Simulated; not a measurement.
# CH₂FNOSi: geometry optimisation

The task: find the minimum of CH₂FNOSi nearest to the start.

Program: an electronic-structure code. Level of theory: RKS wB97M-V/def2-SVP. These are calculated values, not measurements.

**1. Where the work starts**

SMILES `O=C=N[SiH2]F`, 7 atoms, charge 0, spin multiplicity 1.

Atoms are counted from 1 here; the program's logs count them from 0.

Bond lengths: O1–C2 1.180 Å, C2–N3 1.211 Å, N3–Si4 1.718 Å, Si4–F5 1.632 Å, Si4–H6 1.495 Å, Si4–H7 1.495 Å. Angles: O1–C2–N3 179.3°, C2–N3–Si4 175.6°, N3–Si4–F5 108.9°, N3–Si4–H6 109.0°, N3–Si4–H7 109.0°, F5–Si4–H6 108.4°, F5–Si4–H7 108.4°, H6–Si4–H7 113.3°.

Coordinates:

```
O    -0.5392   -2.9930   -0.4731
C    -0.3131   -1.8549   -0.2605
N    -0.0749   -0.6905   -0.0294
Si    0.2099    0.9907    0.1807
F    -0.4111    1.7950   -1.0963
H    -0.4948    1.4519    1.4153
H     1.6843    1.2328    0.2176
```

**2. Relaxation**

input.yaml reads:

```yaml
crystal:
  periodic: [false, false, false]
  atoms:
    - { symbol: O, position_ang: [-0.539168, -2.993015, -0.473068] }
    - { symbol: C, position_ang: [-0.313052, -1.854905, -0.260545] }
    - { symbol: "N", position_ang: [-0.074866, -0.690494, -0.029408] }
    - { symbol: Si, position_ang: [0.209923, 0.990708, 0.180713] }
    - { symbol: F, position_ang: [-0.411143, 1.79504, -1.096284] }
    - { symbol: H, position_ang: [-0.494789, 1.451944, 1.415328] }
    - { symbol: H, position_ang: [1.684296, 1.232822, 0.217564] }
basis:
  gaussian: { orbitals: def2-SVP }
hamiltonian:
  xc: { name: wB97M-V }
output:
  forces: true
relax:
  f_tol: 0.003
  max_steps: 120
```

On the command line:

```sh
dft run input.yaml --threads 1 --pin off --max-ram 2560MiB --backend cpu --events-out ev --progress --plain --runs-dir out
```

What it wrote:

```text
Warning: RAYON_NUM_THREADS=1 ignored (pool sized by the plan → 1); use --threads N
The last accepted step is kept in <dir> (removed where the run ends without a failure and the disk answers)
Engine: dft, x86_64-unknown-linux-gnu
Functional definition: wB97M-V
  parameter omega = 0.3/bohr
  parameter cx = 0.15
  parameter cx01 = 1.007
  parameter cx10 = 0.259
  parameter css00 = 0.443
  parameter css04 = -1.437
  parameter css10 = -4.535
  parameter css20 = -3.390
  parameter css43 = 4.278
  parameter cos00 = 1.000
  parameter cos10 = 1.358
  parameter cos20 = 2.924
  parameter cos21 = -8.812
  parameter cos60 = -1.390
  parameter cos61 = 9.142
  parameter b = 6.0
  parameter c = 0.01
  gx(w, u) = 1 - cx + cx01*u + cx10*w
  gss(w, u) = css00 + css04*u^4 + css10*w + css20*w^2 + css43*w^4*u^3
  gos(w, u) = cos00 + cos10*w + (cos20 + cos21*u)*w^2 + (cos60 + cos61*u)*w^6
  exchange = spin_sum(e_x_unif_sr(omega)*gx(b97_w, b97_u_x)) + cx*exact_x_sr(omega) + exact_x_lr(omega)
  correlation = spin_sum(e_c_pw_mod_same_spin*gss(b97_w, b97_u_same))
      + integral(e_c_pw_mod_opposite_spin*gos(b97_w_opposite, b97_u_opposite)) + vv10(b, c)
877 factors; integrals over basis functions are off by at most 6.2e-4 eV
262 factors; integrals over basis functions are off by at most 1.6e-6 eV
mean field evaluation 1: about -15188.4194 eV, gradient 5.0e1 eV
mean field evaluation 2: about -15188.1605 eV, gradient 5.4e1 eV
mean field evaluation 4: about -15192.7700 eV, gradient 2.8e0 eV
mean field evaluation 8: about -15192.8011 eV, gradient 2.7e-2 eV
mean field -15192.80106694 eV, -558.3251411596 hartree, gradient 2.9e-5 eV, S^2 0.000000; 0 other end points of the search recorded, 0 dependent functions left out
the calculation of the forces begins
reference -15192.80109932 eV, -558.3251423495 hartree; 23, 23 occupied and 61, 61 virtual orbitals, 877 factors
relax step   1: F+E_penalty+E_count = -15192.80106694 eV  Δ(F+E_penalty+E_count) = +0.000e0 eV  max|allowed force component| = 1.459e0 eV/Å  Δτ_max = 0.0000 Å  (27 SCF iters, accepted)
these checks for a lower state are left out or cut short: starts, cluster_reference, orbital_swaps, neighbouring_geometries, increment
877 factors; integrals over basis functions are off by at most 5.8e-4 eV
262 factors; integrals over basis functions are off by at most 1.5e-6 eV
mean field evaluation 16: about -15192.8068 eV, gradient 1.7e0 eV
mean field -15192.82935894 eV, -558.3261808713 hartree, gradient 1.3e-5 eV, S^2 0.000000; 0 other end points of the search recorded, 0 dependent functions left out
the calculation of the forces begins
reference -15192.82939122 eV, -558.3261820577 hartree; 23, 23 occupied and 61, 61 virtual orbitals, 877 factors
relax step   2: F+E_penalty+E_count = -15192.82935894 eV  Δ(F+E_penalty+E_count) = -2.829e-2 eV  max|allowed force component| = 1.966e-1 eV/Å  Δτ_max = 0.0230 Å  (33 SCF iters, accepted)
these checks for a lower state are left out or cut short: starts, cluster_reference, orbital_swaps, neighbouring_geometries, increment
877 factors; integrals over basis functions are off by at most 5.7e-4 eV
262 factors; integrals over basis functions are off by at most 1.5e-6 eV
mean field -15192.83067536 eV, -558.3262292489 hartree, gradient 2.2e-5 eV, S^2 0.000000; 0 other end points of the search recorded, 0 dependent functions left out
the calculation of the forces begins
reference -15192.83070765 eV, -558.3262304354 hartree; 23, 23 occupied and 61, 61 virtual orbitals, 877 factors
relax step   3: F+E_penalty+E_count = -15192.83067536 eV  Δ(F+E_penalty+E_count) = -1.316e-3 eV  max|allowed force component| = 7.122e-2 eV/Å  Δτ_max = 0.0056 Å  (26 SCF iters, accepted)
these checks for a lower state are left out or cut short: starts, cluster_reference, orbital_swaps, neighbouring_geometries, increment
877 factors; integrals over basis functions are off by at most 5.7e-4 eV
262 factors; integrals over basis functions are off by at most 1.5e-6 eV
mean field evaluation 32: about -15192.8308 eV, gradient 9.5e-5 eV
mean field -15192.83079689 eV, -558.3262337152 hartree, gradient 6.5e-6 eV, S^2 0.000000; 0 other end points of the search recorded, 0 dependent functions left out
the calculation of the forces begins
reference -15192.83082919 eV, -558.3262349021 hartree; 23, 23 occupied and 61, 61 virtual orbitals, 877 factors
relax step   4: F+E_penalty+E_count = -15192.83079689 eV  Δ(F+E_penalty+E_count) = -1.215e-4 eV  max|allowed force component| = 1.008e-2 eV/Å  Δτ_max = 0.0019 Å  (27 SCF iters, accepted)
these checks for a lower state are left out or cut short: starts, cluster_reference, orbital_swaps, neighbouring_geometries, increment
877 factors; integrals over basis functions are off by at most 5.7e-4 eV
262 factors; integrals over basis functions are off by at most 1.5e-6 eV
mean field -15192.83080113 eV, -558.3262338708 hartree, gradient 2.5e-5 eV, S^2 0.000000; 0 other end points of the search recorded, 0 dependent functions left out
the calculation of the forces begins
reference -15192.83083343 eV, -558.3262350578 hartree; 23, 23 occupied and 61, 61 virtual orbitals, 877 factors
relax step   5: F+E_penalty+E_count = -15192.83080113 eV  Δ(F+E_penalty+E_count) = -4.235e-6 eV  max|allowed force component| = 9.826e-3 eV/Å  Δτ_max = 0.0004 Å  (21 SCF iters, accepted)
these checks for a lower state are left out or cut short: starts, cluster_reference, orbital_swaps, neighbouring_geometries, increment
877 factors; integrals over basis functions are off by at most 5.7e-4 eV
262 factors; integrals over basis functions are off by at most 1.5e-6 eV
mean field -15192.83082094 eV, -558.3262345990 hartree, gradient 1.3e-5 eV, S^2 0.000000; 0 other end points of the search recorded, 0 dependent functions left out
the calculation of the forces begins
reference -15192.83085325 eV, -558.3262357863 hartree; 23, 23 occupied and 61, 61 virtual orbitals, 877 factors
relax step   6: F+E_penalty+E_count = -15192.83082094 eV  Δ(F+E_penalty+E_count) = -1.981e-5 eV  max|allowed force component| = 9.329e-3 eV/Å  Δτ_max = 0.0072 Å  (34 SCF iters, accepted)
these checks for a lower state are left out or cut short: starts, cluster_reference, orbital_swaps, neighbouring_geometries, increment
877 factors; integrals over basis functions are off by at most 5.7e-4 eV
262 factors; integrals over basis functions are off by at most 1.5e-6 eV
mean field -15192.83085224 eV, -558.3262357492 hartree, gradient 1.6e-5 eV, S^2 0.000000; 0 other end points of the search recorded, 0 dependent functions left out
the calculation of the forces begins
reference -15192.83088455 eV, -558.3262369366 hartree; 23, 23 occupied and 61, 61 virtual orbitals, 877 factors
relax step   7: F+E_penalty+E_count = -15192.83085224 eV  Δ(F+E_penalty+E_count) = -3.130e-5 eV  max|allowed force component| = 6.586e-3 eV/Å  Δτ_max = 0.0027 Å  (25 SCF iters, accepted)
these checks for a lower state are left out or cut short: starts, cluster_reference, orbital_swaps, neighbouring_geometries, increment
877 factors; integrals over basis functions are off by at most 5.7e-4 eV
262 factors; integrals over basis functions are off by at most 1.6e-6 eV
mean field -15192.83087374 eV, -558.3262365395 hartree, gradient 1.3e-5 eV, S^2 0.000000; 0 other end points of the search recorded, 0 dependent functions left out
the calculation of the forces begins
reference -15192.83090605 eV, -558.3262377269 hartree; 23, 23 occupied and 61, 61 virtual orbitals, 877 factors
relax step   8: F+E_penalty+E_count = -15192.83087374 eV  Δ(F+E_penalty+E_count) = -2.150e-5 eV  max|allowed force component| = 2.562e-3 eV/Å  Δτ_max = 0.0069 Å  (32 SCF iters, accepted)
877 factors; integrals over basis functions are off by at most 5.7e-4 eV
262 factors; integrals over basis functions are off by at most 1.6e-6 eV
mean field evaluation 64: about -15192.8008 eV, gradient 2.7e0 eV
mean field -15192.83087374 eV, -558.3262365395 hartree, gradient 1.3e-5 eV, S^2 0.000000; 1 other end points of the search recorded, 0 dependent functions left out
the calculation of the forces begins
reference -15192.83090605 eV, -558.3262377269 hartree; 23, 23 occupied and 61, 61 virtual orbitals, 877 factors
Total energy: -15192.83090605 eV, -558.3262377269 hartree
Atom 0 at    -0.532009    -2.971765    -0.458835 Å, force     0.000432     0.001281     0.000639 eV/Å
Atom 1 at    -0.311524    -1.844823    -0.259543 Å, force    -0.000445    -0.001415    -0.000560 eV/Å
Atom 2 at    -0.079702    -0.687304    -0.045007 Å, force    -0.000140     0.002562    -0.000756 eV/Å
Atom 3 at     0.210125     0.984243     0.181447 Å, force     0.000974     0.000746     0.001566 eV/Å
Atom 4 at    -0.403816     1.788713    -1.081347 Å, force    -0.000403    -0.001377    -0.000514 eV/Å
Atom 5 at    -0.486345     1.437974     1.399439 Å, force    -0.000805    -0.000889     0.000146 eV/Å
Atom 6 at     1.664471     1.225062     0.218146 Å, force     0.000388    -0.000908    -0.000521 eV/Å
Dipole moment:     0.165431     0.192789     0.266534 e Å
```

Wall time 85 s (1 thread of Intel Xeon Platinum 8259CL at 2.50GHz (Skylake/Cascade Lake), shared host); peak memory 0.26 GiB.

Energy and force along the way:

```
step  energy from step 1 (eV)  largest force component (eV/Å)
   1                   0.0000                          1.4591
   2                  -0.0283                          0.1966
   3                  -0.0296                          0.0712
   4                  -0.0297                          0.0101
   5                  -0.0297                          0.0098
   6                  -0.0298                          0.0093
   7                  -0.0298                          0.0066
   8                  -0.0298                          0.0026
```

Bonds that changed most:

```
  bond  before (Å)  after (Å)  change (Å)
Si4–H7       1.495      1.475      -0.020
Si4–H6       1.495      1.475      -0.020
 O1–C2       1.180      1.165      -0.014
Si4–F5       1.632      1.618      -0.014
 C2–N3       1.211      1.200      -0.011
N3–Si4       1.718      1.712      -0.007
```

**3. Outcome**

| quantity | value |
| --- | --- |
| energy gained | 0.0298 eV |
| root mean square move | 0.019 Å |
| dipole moment | 1.77 D |

**Reading.** Bond lengths: O1–C2 1.165 Å, C2–N3 1.200 Å, N3–Si4 1.712 Å, Si4–F5 1.618 Å, Si4–H6 1.475 Å, Si4–H7 1.475 Å. Angles: O1–C2–N3 179.5°, C2–N3–Si4 176.9°, N3–Si4–F5 108.5°, N3–Si4–H6 109.3°, N3–Si4–H7 109.3°, F5–Si4–H6 108.2°, F5–Si4–H7 108.2°, H6–Si4–H7 113.3°. No frequencies were computed here.
